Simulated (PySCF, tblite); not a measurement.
**C4H10GeO: geometry, infrared bands and NMR shifts**

What infrared bands and NMR shifts should C4H10GeO (`CC[C@H]([GeH3])C=O`) show?

Programs: tblite 0.8.0 and PySCF 2.14.0, with density-fitted response routines of our own. Each step states its level of theory. These are calculated values for one molecule in the gas phase, unless marked as measured. Atoms count from 0, in the outputs and in this text.

### Step 1. Starting geometry

16 atoms, charge 0, multiplicity 1; geometry from: force field or distance geometry start.

Bonds of the start (Å): C0–C1 1.52, C1–C2 1.55, C2–Ge3 1.92, C2–C4 1.47, C4–O5 1.23, C0–H6 1.11, C0–H7 1.09, C0–H8 1.13, C1–H9 1.11, C1–H10 1.09, C2–H11 1.13, Ge3–H12 1.56, Ge3–H13 1.55, Ge3–H14 1.56, C4–H15 1.08.

### Step 2. Optimising the geometry with GFN2-xTB

The job: settings as JSON, then the geometry in Å.

```
{"job": {"kind": "relax", "xc": "GFN2-xTB", "basis": "xTB"}, "charge": 0, "multiplicity": 1}
C     -0.866400     1.631200    -0.047800
C     -0.928700     0.239100    -0.651000
C     -0.101600    -0.668500     0.299900
Ge     1.674100     0.050000     0.327800
C     -0.217800    -2.096600    -0.047100
O     -0.682300    -2.886700     0.779800
H     -1.879900     2.083500    -0.149100
H     -0.070800     2.176300    -0.559800
H     -0.619700     1.555900     1.051700
H     -0.436200     0.248700    -1.647800
H     -1.938400    -0.176100    -0.696800
H     -0.567000    -0.511100     1.314800
H      2.506400    -0.523300     1.516200
H      2.463000    -0.192700    -0.984700
H      1.575800     1.595700     0.481500
H      0.081900    -2.516300    -0.998700
```

Launch:

```
$ OMP_NUM_THREADS=1 python probes_run.py task.json out
```

One launch serves the whole session: the jobs run in the order shown.

What it wrote:

```text
step      E/eV     max force
  0    -533.17181    3.067
  1    -533.34748    3.389
  2    -533.47236    0.709
  3    -533.52502    0.591
  4    -533.57261    0.550
  5    -533.59634    0.471
  6    -533.62678    0.534
  7    -533.64526    0.531
  8    -533.66732    0.367
  9    -533.68697    0.364
 10    -533.70520    0.342
 11    -533.72175    0.448
 12    -533.73892    0.392
 13    -533.75641    0.353
 14    -533.77341    0.446
 15    -533.78810    0.414
 16    -533.80048    0.252
 17    -533.81060    0.244
 18    -533.81775    0.186
 19    -533.82274    0.230
 20    -533.82739    0.211
 21    -533.83199    0.182
 22    -533.83565    0.128
 23    -533.83844    0.172
 24    -533.84109    0.181
 25    -533.84419    0.181
 26    -533.84765    0.165
 27    -533.85107    0.146
 28    -533.85454    0.189
 29    -533.85849    0.210
 30    -533.86284    0.200
 31    -533.86702    0.163
 32    -533.87090    0.183
 33    -533.87508    0.167
 34    -533.88038    0.238
 35    -533.88695    0.227
 36    -533.88575    0.822
 37    -533.89746    0.225
 38    -533.90140    0.191
 39    -533.91034    0.297
 40    -533.91273    0.124
 41    -533.91550    0.103
 42    -533.91843    0.094
 43    -533.91994    0.097
 44    -533.92146    0.082
 45    -533.92254    0.078
 46    -533.92366    0.081
 47    -533.92491    0.093
 48    -533.92614    0.078
 49    -533.92702    0.072
 50    -533.92773    0.081
 51    -533.92856    0.097
 52    -533.92970    0.163
 53    -533.93102    0.145
 54    -533.93200    0.230
 55    -533.93312    0.094
 56    -533.93394    0.073
 57    -533.93462    0.074
 58    -533.93512    0.080
 59    -533.93578    0.075
 60    -533.93645    0.088
 61    -533.93716    0.082
 62    -533.93774    0.061
 63    -533.93827    0.085
 64    -533.93883    0.084
 65    -533.93932    0.074
 66    -533.93965    0.046
 67    -533.93989    0.044
 68    -533.94017    0.047
 69    -533.94066    0.075
 70    -533.94142    0.092
 71    -533.94228    0.079
 72    -533.94300    0.067
 73    -533.94358    0.084
 74    -533.94405    0.074
 75    -533.94472    0.081
 76    -533.94578    0.074
 77    -533.94632    0.058
 78    -533.94709    0.049
 79    -533.94758    0.054
 80    -533.94830    0.060
 81    -533.94907    0.116
 82    -533.94973    0.089
 83    -533.95046    0.062
 84    -533.95097    0.057
 85    -533.95136    0.047
 86    -533.95174    0.042
 87    -533.95203    0.037
 88    -533.95217    0.028
 89    -533.95225    0.019
 90    -533.95232    0.017
 91    -533.95237    0.017
 92    -533.95240    0.015
 93    -533.95243    0.013
 94    -533.95244    0.018
 95    -533.95246    0.023
 96    -533.95250    0.023
 97    -533.95255    0.028
 98    -533.95261    0.023
 99    -533.95268    0.018
100    -533.95273    0.020
101    -533.95278    0.023
102    -533.95287    0.027
103    -533.95303    0.038
104    -533.95329    0.053
105    -533.95359    0.053
106    -533.95382    0.036
107    -533.95393    0.024
108    -533.95397    0.019
109    -533.95403    0.024
110    -533.95411    0.030
111    -533.95419    0.026
112    -533.95426    0.016
113    -533.95430    0.016
114    -533.95433    0.019
115    -533.95438    0.023
116    -533.95444    0.023
117    -533.95451    0.023
118    -533.95458    0.022
119    -533.95462    0.016
120    -533.95466    0.012
121    -533.95467    0.009
```

The steps of the relaxation: (not every step is listed)

| step | energy from step 0 (eV) | largest force (eV/Å) |
| --- | --- | --- |
| 0 | 0.0000 | 3.0671 |
| 1 | -0.1757 | 3.3886 |
| 2 | -0.3005 | 0.7090 |
| 3 | -0.3532 | 0.5913 |
| 4 | -0.4008 | 0.5497 |
| 5 | -0.4245 | 0.4712 |
| 6 | -0.4550 | 0.5340 |
| 7 | -0.4734 | 0.5314 |
| 8 | -0.4955 | 0.3670 |
| 18 | -0.6459 | 0.1855 |
| 28 | -0.6827 | 0.1885 |
| 38 | -0.7296 | 0.1910 |
| 48 | -0.7543 | 0.0779 |
| 58 | -0.7633 | 0.0800 |
| 68 | -0.7684 | 0.0470 |
| 78 | -0.7753 | 0.0485 |
| 88 | -0.7804 | 0.0282 |
| 98 | -0.7808 | 0.0228 |
| 108 | -0.7822 | 0.0193 |
| 116 | -0.7826 | 0.0226 |
| 117 | -0.7827 | 0.0233 |
| 118 | -0.7828 | 0.0218 |
| 119 | -0.7828 | 0.0163 |
| 120 | -0.7828 | 0.0121 |
| 121 | -0.7829 | 0.0087 |

Close pairs (by a distance rule), those that changed most:

| bond | before (Å) | after (Å) | change (Å) |
| --- | --- | --- | --- |
| C2–Ge3 | 1.916 | 2.010 | +0.094 |
| Ge3–H12 | 1.560 | 1.488 | -0.072 |
| Ge3–H14 | 1.556 | 1.500 | -0.057 |
| Ge3–H13 | 1.550 | 1.499 | -0.051 |
| C0–H8 | 1.129 | 1.088 | -0.041 |
| C2–H11 | 1.128 | 1.094 | -0.033 |
| C4–O5 | 1.234 | 1.204 | -0.030 |
| C1–C2 | 1.553 | 1.523 | -0.030 |

The final coordinates are the input of the step that follows.

### Step 3. Infrared spectrum with GFN2-xTB

The job: settings as JSON, then the geometry in Å.

```
{"job": {"kind": "ir", "xc": "GFN2-xTB", "basis": "xTB"}, "charge": 0, "multiplicity": 1}
C     -0.987452     1.708063    -0.247503
C     -1.013737     0.223004    -0.579323
C     -0.151082    -0.589671     0.377126
Ge     1.786749    -0.058754     0.422222
C     -0.126587    -2.040202     0.072238
O      0.411736    -2.865601     0.763992
H     -1.644700     2.261348    -0.914522
H      0.024408     2.100656    -0.356352
H     -1.315568     1.874791     0.776859
H     -0.654978     0.074716    -1.601950
H     -2.044401    -0.141729    -0.533397
H     -0.501144    -0.469431     1.406939
H      2.594182    -1.139681     1.048910
H      2.269715     0.194966    -0.974217
H      1.964701     1.208501     1.204420
H     -0.619440    -2.332032    -0.876854
```

What it wrote:

```text
mode    cm-1     km/mol
  1      61.5     21.42
  2      76.6      1.69
  3     109.3      0.11
  4     174.5      3.46
  5     184.5      1.87
  6     218.5      1.71
  7     286.8      1.21
  8     393.4      5.77
  9     477.2     26.26
 10     501.2     47.18
 11     534.9     46.54
 12     582.5     29.05
 13     751.4    367.87
 14     825.3      7.63
 15     842.6    149.37
 16     850.4    113.82
 17     898.3     10.57
 18     955.7     13.77
 19    1013.5     73.00
 20    1067.5     39.98
 21    1115.9     31.36
 22    1125.5     24.69
 23    1142.5      5.86
 24    1233.8      0.25
 25    1269.8      1.71
 26    1345.2      3.53
 27    1381.2     24.46
 28    1409.7      4.33
 29    1486.3      2.45
 30    1493.9      2.75
 31    1495.9      3.10
 32    1746.9    304.86
 33    1967.4    141.75
 34    2049.3    456.78
 35    2120.0    350.29
 36    2742.6    145.76
 37    2919.4     19.12
 38    2945.8     43.45
 39    2961.0     35.10
 40    2992.2     54.66
 41    3025.1     35.67
 42    3036.8     32.80
```

Which atoms move in the most intense modes:

| cm⁻¹ | km/mol | atoms |
| --- | --- | --- |
| 751 | 367.9 | H12 36 %, H13 34 %, H14 27 % |
| 843 | 149.4 | H12 43 %, H13 38 %, H14 14 % |
| 850 | 113.8 | H14 54 %, H13 26 %, H12 14 % |
| 1747 | 304.9 | C4 60 %, O5 39 % |
| 1967 | 141.8 | H14 49 %, H13 41 % |
| 2049 | 456.8 | H13 52 %, H14 46 % |
| 2120 | 350.3 | H12 89 % |
| 2743 | 145.8 | H15 94 % |

### Step 4. Nuclear shieldings: PBE0/pcSseg-1

Same as in step 3 but for these lines:

```diff
@@ -1,2 +1,2 @@
-{"job": {"kind": "ir", "xc": "GFN2-xTB", "basis": "xTB"}, "charge": 0, "multiplicity": 1}
+{"job": {"kind": "nmr", "xc": "PBE0", "basis": "pcSseg-1"}, "charge": 0, "multiplicity": 1}
 C     -0.987452     1.708063    -0.247503
```

With the program's defaults for keys left out, this is: GIAO PBE0/pcSseg-1 NMR shielding, non-relativistic, gas phase.

What it wrote:

```text
coarse grid: 58040 points
cycle   1  E = -2309.7010675680  dE = -4.160e-02  |g| = 1.140e+00  |ddm| = 3.557e+00
cycle   2  E = -2309.2897164661  dE =  4.114e-01  |g| = 1.813e+00  |ddm| = 2.599e+00
cycle   3  E = -2309.8354906801  dE = -5.458e-01  |g| = 4.040e-01  |ddm| = 2.206e+00
cycle   4  E = -2309.8637600026  dE = -2.827e-02  |g| = 8.611e-02  |ddm| = 3.446e-01
cycle   5  E = -2309.8647992545  dE = -1.039e-03  |g| = 1.667e-02  |ddm| = 7.625e-02
cycle   6  E = -2309.8648573697  dE = -5.812e-05  |g| = 6.544e-03  |ddm| = 1.876e-02
cycle   7  E = -2309.8648665930  dE = -9.223e-06  |g| = 1.254e-03  |ddm| = 6.577e-03
final grid: 122800 points
cycle   8  E = -2309.8648506823  dE =  5.193e-07  |g| = 2.220e-03  |ddm| = 3.567e-03
cycle   9  E = -2309.8648480890  dE =  2.593e-06  |g| = 4.414e-03  |ddm| = 5.059e-03
cycle  10  E = -2309.8648515424  dE = -3.453e-06  |g| = 2.989e-04  |ddm| = 3.476e-03
cycle  11  E = -2309.8648515597  dE = -1.728e-08  |g| = 2.692e-05  |ddm| = 2.642e-04
cycle  12  E = -2309.8648515598  dE = -1.623e-10  |g| = 8.104e-06  |ddm| = 3.669e-05
converged SCF energy = -2309.8648515598

GIAO shielding tensors (ppm)
atom      isotropic    diamagn.    paramagn.     s11        s22        s33       span
  0 C      169.909     247.726     -77.817    161.835    165.722    182.169     20.334
  1 C      161.744     247.419     -85.675    154.467    160.871    169.894     15.427
  2 C      140.051     254.664    -114.613    116.676    131.337    172.141     55.466
  3 Ge    1529.136    2756.767   -1227.632   1385.904   1535.689   1665.814    279.911
  4 C      -25.637     248.707    -274.344   -119.425    -40.448     82.963    202.388
  5 O     -370.367     397.531    -767.898  -1018.284   -441.823    349.007   1367.291
  6 H       30.318      28.623       1.695     25.619     27.329     38.004     12.385
  7 H       30.598      30.937      -0.339     25.240     31.772     34.783      9.543
  8 H       30.736      30.387       0.350     26.784     28.633     36.792     10.008
  9 H       29.897      31.910      -2.013     26.372     28.091     35.229      8.858
 10 H       29.505      30.893      -1.388     24.751     27.318     36.446     11.695
 11 H       29.296      33.213      -3.917     25.422     28.970     33.496      8.075
 12 H       27.991      29.914      -1.923     20.874     23.107     39.991     19.117
 13 H       28.183      29.849      -1.666     21.602     23.976     38.971     17.369
 14 H       27.720      29.937      -2.217     20.983     23.704     38.473     17.490
 15 H       21.485      28.962      -7.477     18.485     20.272     25.698      7.213
```

It took 26 s on 1 thread of Arm Neoverse V1, shared host; peak memory 0.76 GiB.

Shifts follow as δ = σ(reference) − σ, with reference shieldings (ppm) from runs at the same level and on the same kind of geometry: ¹H TMS 31.72, ¹³C TMS 186.9, ¹⁷O H2O 336.1, ⁷³Ge GeMe4 1331. The references are single molecules in the gas phase, so shifts against H2O, NH3, PH3, H3PO4 or CFCl3 are not on the usual liquid scales and can be off by tens of ppm. Atoms listed in one row are averaged.

| atoms | environment | σ (ppm) | δ (ppm) |
| --- | --- | --- | --- |
| C4 | aldehyde carbonyl carbon | -25.6 | 212.6 |
| C2 | sp3 CH bonded to Ge, α to a carbonyl | 140.1 | 46.9 |
| C1 | sp3 CH2 | 161.7 | 25.2 |
| C0 | methyl carbon | 169.9 | 17.0 |
| H15 | hydrogen on an aldehyde carbonyl carbon | 21.49 | 10.23 |
| H12, H13, H14 | hydrogen on a germanium bonded to C | 27.96 | 3.75 |
| H11 | hydrogen on an sp3 CH bonded to Ge, α to a carbonyl | 29.30 | 2.42 |
| H10 | hydrogen on an sp3 CH2 | 29.50 | 2.21 |
| H9 | hydrogen on an sp3 CH2 | 29.90 | 1.82 |
| H6, H7, H8 | hydrogen on a methyl carbon | 30.55 | 1.17 |
| Ge3 | germanium bonded to C, 3 H | 1529 | -198 |
| O5 | aldehyde oxygen | -370.4 | 706.4 |

The run also stored atomic charges by several schemes (e):

| atoms | Mulliken | IAO | Hirshfeld | ESP fit |
| --- | --- | --- | --- | --- |
| C0 | -0.27 | -0.41 | -0.11 | -0.30 |
| C1 | -0.21 | -0.25 | -0.07 | 0.14 |
| C2 | -0.60 | -0.38 | -0.10 | -0.20 |
| Ge3 | 0.24 | 0.47 | 0.31 | 0.24 |
| C4 | 0.31 | 0.26 | 0.12 | 0.43 |
| O5 | -0.36 | -0.41 | -0.23 | -0.46 |

Mayer bond orders: C0–C1 1.06, C1–C2 0.98, C2–Ge3 0.83, C2–C4 0.96, C4–O5 1.99.

### Step 5. Results

| quantity | value |
| --- | --- |
| strongest single infrared mode (GFN2-xTB) | 2049 cm⁻¹, 457 km/mol |
| zero-point energy (GFN2-xTB) | 76.9 kcal/mol |
| ¹³C shifts against TMS (PBE0/pcSseg-1) | 212.6, 46.9, 25.2, 17.0 ppm |
| ¹H shifts against TMS (PBE0/pcSseg-1, means over atoms taken as alike) | 10.23, 3.75, 2.42, 2.21, 1.82, 1.17 ppm |
| ⁷³Ge shifts against GeMe4 (PBE0/pcSseg-1) | -198 ppm |
| ¹⁷O shifts against H2O (PBE0/pcSseg-1) | 706.4 ppm |

What this shows: The optimisation took 121 steps and gained 0.783 eV; among the close pairs (by a distance rule), C2–Ge3 changed most, from 1.916 to 2.010 Å. All 42 modes are real, so the xTB geometry is a minimum. The strongest single mode, at 2049 cm⁻¹, moves mainly H13 and H14. GFN2-xTB is a fitted tight-binding method: band positions and strengths are rough. Its intensities can rank the bands wrongly. The most deshielded carbon is C4 (aldehyde carbonyl carbon), at 212.6 ppm: low-lying n→π* states of the double bond to the heteroatom give a large paramagnetic term (-274 ppm). The most deshielded hydrogen is H15 (hydrogen on an aldehyde carbonyl carbon), at 10.23 ppm: the C=O anisotropy and electron withdrawal place aldehyde protons far downfield. At PBE0/pcSseg-1: Shielding is most anisotropic at O5 (span 1367 ppm, paramagnetic term -768 ppm). Spin-orbit coupling is left out, which matters for shieldings and couplings at and beside the heavy atoms.
